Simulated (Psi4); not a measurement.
# One shape, several levels: doublet [SnH2Cl2]−

We compute a comparison of 5 runs (UB2PLYP/def2-SVPD, UB3LYP/def2-SVPD, UBHLYP/def2-SVPD, UCAM-B3LYP/def2-SVPD, UM06-2X/def2-SVPD) of doublet [SnH2Cl2]−. 

The results are computed with Psi4 1.11.

### 1 The structure to begin with

[SnH2Cl2]−: 5 atoms, total charge -1, spin state doublet. As SMILES of the parent species, `[Cl][SnH2][Cl]`. Geometry: relaxed at PBE0-D4/def2-TZVP. That shape belongs to the parent species and isn't relaxed for this state.

Bond lengths: Cl1–Sn2 2.316 Å, Sn2–Cl3 2.316 Å, Sn2–H4 1.695 Å, Sn2–H5 1.695 Å. Angles: Cl1–Sn2–Cl3 106.5°, Cl1–Sn2–H4 107.8°, Cl1–Sn2–H5 107.8°, Cl3–Sn2–H4 107.8°, Cl3–Sn2–H5 107.8°, H4–Sn2–H5 118.6°.

### 2 A single-point energy at UB2PLYP/def2-SVPD (core potential, density fitting for correlation) (run 1)

File calc.in:

```
memory 2200 mb

molecule mol {
  -1 2
  Cl    -1.795300    -0.326200     1.206500
  Sn     0.192400    -0.102900     0.038600
  Cl    -0.250400     1.295500    -1.753900
  H      0.602200    -1.626300    -0.582100
  H      1.301000     0.686300     1.049400
  symmetry c1
  no_reorient
  no_com
}

set globals {
  basis def2-SVPD
  reference uks
  puream true
  e_convergence 1e-09
  d_convergence 1e-08
  scf_type pk
  dft_radial_points 99
  dft_spherical_points 590
  num_frozen_docc 14
  maxiter 100
}

energy('b2plyp')
print_variables()
```

Run with:

```bash
psi4 calc.in calc.out -n 1
```

calc.out:

```text
[...]
    !!!  WARNING: ECP capability is in beta. Please check occupations closely.  !!!
[...]
  Running in c1 symmetry.
[...]
  Nuclear repulsion =  237.041522240700004
[...]
  Multiplicity = 2
[...]
  Nalpha       = 30
  Nbeta        = 29
[...]
    Number of basis functions: 102
[...]
   @UKS iter   1: -1134.73779305163339   -9.69914e-01   5.80256e-03 DIIS/ADIIS
[...]
   @UKS iter  18: -1134.97406011447924   -6.13909e-11   5.91560e-09 DIIS
[...]
   @S^2 Observed:                7.534330769E-01
[...]
    Orbital Energies [Eh]
    ---------------------
    Alpha Occupied:
       1A   -102.696694     2A   -102.696674     3A     -9.729003
       4A     -9.728990     5A     -7.374142     6A     -7.374126
       7A     -7.369452     8A     -7.369437     9A     -7.369301
      10A     -7.369288    11A     -5.265803    12A     -3.545809
      13A     -3.542556    14A     -3.538448    15A     -1.004589
      16A     -1.001561    17A     -0.994600    18A     -0.992798
      19A     -0.991835    20A     -0.753576    21A     -0.736793
      22A     -0.422961    23A     -0.265283    24A     -0.263366
      25A     -0.260798    26A     -0.211136    27A     -0.210775
      28A     -0.205000    29A     -0.193066    30A      0.049763
    Alpha Virtual:
[...]
  @UKS Final Energy: -1134.97406011447924
   => Energetics <=
    Nuclear Repulsion Energy =            237.0415222407000044
    One-Electron Energy =               -2131.6086165371443713
    Two-Electron Energy =                 795.6946451682574661
    DFT Exchange-Correlation Energy =     -36.1016109862924424
    Empirical Dispersion Energy =           0.0000000000000000
    VV10 Nonlocal Energy =                  0.0000000000000000
    Total Energy =                      -1134.9740601144792436
[...]
 Multipole Moments:
 ------------------------------------------------------------------------------------
     Multipole            Electronic (a.u.)      Nuclear  (a.u.)        Total (a.u.)
 ------------------------------------------------------------------------------------
 L = 1.  Multiply by 2.5417464519 to convert [e a0] to [Debye]
 Dipole X            :         54.6737924          -54.1234570            0.5503354
 Dipole Y            :        -25.3320415           25.0847915           -0.2472500
 Dipole Z            :         15.2595469          -15.0975889            0.1619580
 Magnitude           :                                                    0.6246855
[...]
```

Wall time 27 s (1 thread of AMD EPYC 7R43 (Zen 3), shared host); peak memory 1.1 GiB.

### 3 Energy and gradient at UB3LYP/def2-SVPD (core potential) (run 2)

File cl2h2sn.in:

```
memory 2.2 GB

molecule mol {
  -1 2
  Cl    -1.795300    -0.326200     1.206500
  Sn     0.192400    -0.102900     0.038600
  Cl    -0.250400     1.295500    -1.753900
  H      0.602200    -1.626300    -0.582100
  H      1.301000     0.686300     1.049400
  symmetry c1
}

set {
  basis                def2-SVPD
  reference            uks
  puream               true
  e_convergence        1e-09
  d_convergence        1e-08
  scf_type             pk
  dft_radial_points    99
  dft_spherical_points 590
  maxiter              100
}

gradient("b3lyp")
```

Run with:

```bash
psi4 cl2h2sn.in cl2h2sn.out -n 1
```

cl2h2sn.out:

```text
[...]
    !!!  WARNING: ECP capability is in beta. Please check occupations closely.  !!!
[...]
  Running in c1 symmetry.
[...]
  Nuclear repulsion =  237.041522240699976
[...]
  Multiplicity = 2
[...]
  Nalpha       = 30
  Nbeta        = 29
[...]
    Number of basis functions: 102
[...]
   @UKS iter   1: -1135.41470948672077   -6.39025e-01   7.21031e-03 DIIS/ADIIS
[...]
   @UKS iter  15: -1135.79270541809888   -2.88765e-11   7.36110e-09 DIIS
[...]
   @S^2 Observed:                7.515586556E-01
[...]
  @UKS Final Energy: -1135.79270541809888
   => Energetics <=
    Nuclear Repulsion Energy =            237.0415222406999760
    One-Electron Energy =               -2131.7965265432858359
    Two-Electron Energy =                 820.0028528779229191
    DFT Exchange-Correlation Energy =     -61.0405539934361840
    Empirical Dispersion Energy =           0.0000000000000000
    VV10 Nonlocal Energy =                  0.0000000000000000
    Total Energy =                      -1135.7927054180988762
[...]
 Multipole Moments:
 ------------------------------------------------------------------------------------
     Multipole            Electronic (a.u.)      Nuclear  (a.u.)        Total (a.u.)
 ------------------------------------------------------------------------------------
 L = 1.  Multiply by 2.5417464519 to convert [e a0] to [Debye]
 Dipole X            :         27.7514725          -27.5310149            0.2204576
 Dipole Y            :        -13.4170328           13.3106074           -0.1064254
 Dipole Z            :          7.1318473           -7.0751724            0.0566749
 Magnitude           :                                                    0.2512767
[...]
  -Total Gradient:
     Atom            X                  Y                   Z
    ------   -----------------  -----------------  -----------------
       1        0.058787290112     0.010689823237    -0.040334848652
       2       -0.026839674574     0.013008216737    -0.006888460368
       3        0.007763725625    -0.042869441043     0.057437602835
       4       -0.015207463264     0.024955772881     0.005738231068
       5       -0.024511031278    -0.005780917384    -0.015954369766
[...]
```

Run time: 35 s. Hardware: 1 thread of AMD EPYC 7R43 (Zen 3), shared host; peak memory 1.1 GiB.

Runs 3 to 4 aren't shown in full; the table further down has their settings and results.

### 4 The energy at UM06-2X/def2-SVPD (core potential) (run 5)

File calc.inp:

```
memory 2200 MB

molecule {
  -1 2
  Cl
  Sn 1 r2
  Cl 2 r3 1 a3
  H 2 r4 3 a4 1 d4
  H 2 r5 4 a5 3 d5

  r2 = 2.316205
  r3 = 2.316172
  a3 = 106.52122
  r4 = 1.695273
  a4 = 107.78239
  d4 = 115.44849
  r5 = 1.695154
  a5 = 118.59378
  d5 = -122.69103
  units angstrom
  symmetry c1
  no_reorient
  no_com
}

set {
  basis                def2-SVPD
  reference            uks
  puream               true
  e_convergence        1e-09
  d_convergence        1e-08
  scf_type             pk
  dft_radial_points    99
  dft_spherical_points 590
  maxiter              100
}

energy_value, wavefunction = energy('m06-2x', return_wfn=True)
oeprop(wavefunction, 'WIBERG_LOWDIN_INDICES', 'QUADRUPOLE', 'DIPOLE', title='M06-2X')
```

Run with:

```bash
psi4 -n 1 calc.inp calc.out
```

calc.out:

```text
[...]
  Running in c1 symmetry.
[...]
  Nuclear repulsion =  237.041493371458557
[...]
  Multiplicity = 2
[...]
  Nalpha       = 30
  Nbeta        = 29
[...]
    Number of basis functions: 102
[...]
   @UKS iter   1: -1135.34623060722197   -8.59360e-01   5.81575e-03 ADIIS/DIIS
[...]
   @UKS iter  20: -1135.58555550378628   -3.61524e-11   6.46172e-09 DIIS
[...]
   @S^2 Observed:                7.534687170E-01
[...]
    Orbital Energies [Eh]
    ---------------------
    Alpha Occupied:
       1A   -102.449985     2A   -102.449959     3A     -9.618087
       4A     -9.618067     5A     -7.343777     6A     -7.343756
       7A     -7.339722     8A     -7.339701     9A     -7.339569
      10A     -7.339550    11A     -5.174278    12A     -3.491860
      13A     -3.487563    14A     -3.483219    15A     -1.009265
      16A     -1.006916    17A     -0.999304    18A     -0.998305
      19A     -0.996905    20A     -0.733891    21A     -0.716509
      22A     -0.417708    23A     -0.267297    24A     -0.263981
      25A     -0.261364    26A     -0.213867    27A     -0.213264
      28A     -0.207739    29A     -0.194229    30A      0.040522
    Alpha Virtual:
[...]
  @UKS Final Energy: -1135.58555550378628
   => Energetics <=
    Nuclear Repulsion Energy =            237.0414933714585572
    One-Electron Energy =               -2131.6688199276450177
    Two-Electron Energy =                 795.0305416897282385
    DFT Exchange-Correlation Energy =     -35.9887706373281944
    Empirical Dispersion Energy =           0.0000000000000000
    VV10 Nonlocal Energy =                  0.0000000000000000
    Total Energy =                      -1135.5855555037862814
[...]
 Multipole Moments:
 ------------------------------------------------------------------------------------
     Multipole            Electronic (a.u.)      Nuclear  (a.u.)        Total (a.u.)
 ------------------------------------------------------------------------------------
 L = 1.  Multiply by 2.5417464519 to convert [e a0] to [Debye]
 Dipole X            :          0.0003353           -0.0001629            0.0001724
 Dipole Y            :         25.2549454          -25.1528462            0.1020992
 Dipole Z            :         18.8517360          -18.7755631            0.0761729
 Magnitude           :                                                    0.1273836
 L = 2.  Multiply by 1.3450342976 to convert [e a0^2] to [Debye ang]
 Quadrupole XX       :        -60.3032428           15.1738654          -45.1293774
 Quadrupole XY       :          0.0011240           -0.0006372            0.0004868
[...]
```

Run time: 74 s. Hardware: 1 thread of AMD EPYC 7R43 (Zen 3), shared host; peak memory 1 GiB.

### 5 Overview of the runs

```
run                                                                level      task  fitting correlation   energy (Eh)  HOMO energy (eV)  LUMO energy (eV)   ⟨S²⟩  wall time
  1  UB2PLYP/def2-SVPD (core potential, density fitting for correlation)    energy      density fitting  -1135.118036              1.35              4.12  0.753       27 s
  2                                    UB3LYP/def2-SVPD (core potential)  gradient                    –  -1135.792705              1.77              3.20  0.752       35 s
  3                                    UBHLYP/def2-SVPD (core potential)  gradient                    –  -1135.609719              1.27              3.96  0.753       37 s
  4                                UCAM-B3LYP/def2-SVPD (core potential)    energy                    –  -1135.693643              0.84              4.06  0.753       34 s
  5                                   UM06-2X/def2-SVPD (core potential)    energy                    –  -1135.585556              1.10              2.67  0.753       74 s
```

### 6 Results

| quantity | value |
| --- | --- |
| run 5: total energy | -1135.58556 Eh |
| run 5: HOMO energy (highest over α and β) | 1.10 eV |
| run 5: LUMO energy (lowest over α and β) | 2.67 eV |
| run 5: ⟨S²⟩ | 0.753 |

In words: Totals of different functionals can't be ranked against each other. In runs 1, 2, 3, 4, 5 the HOMO lies above zero, so the outermost electron may be held by the basis alone. All runs together took 3.4 min, the longest 74 s.
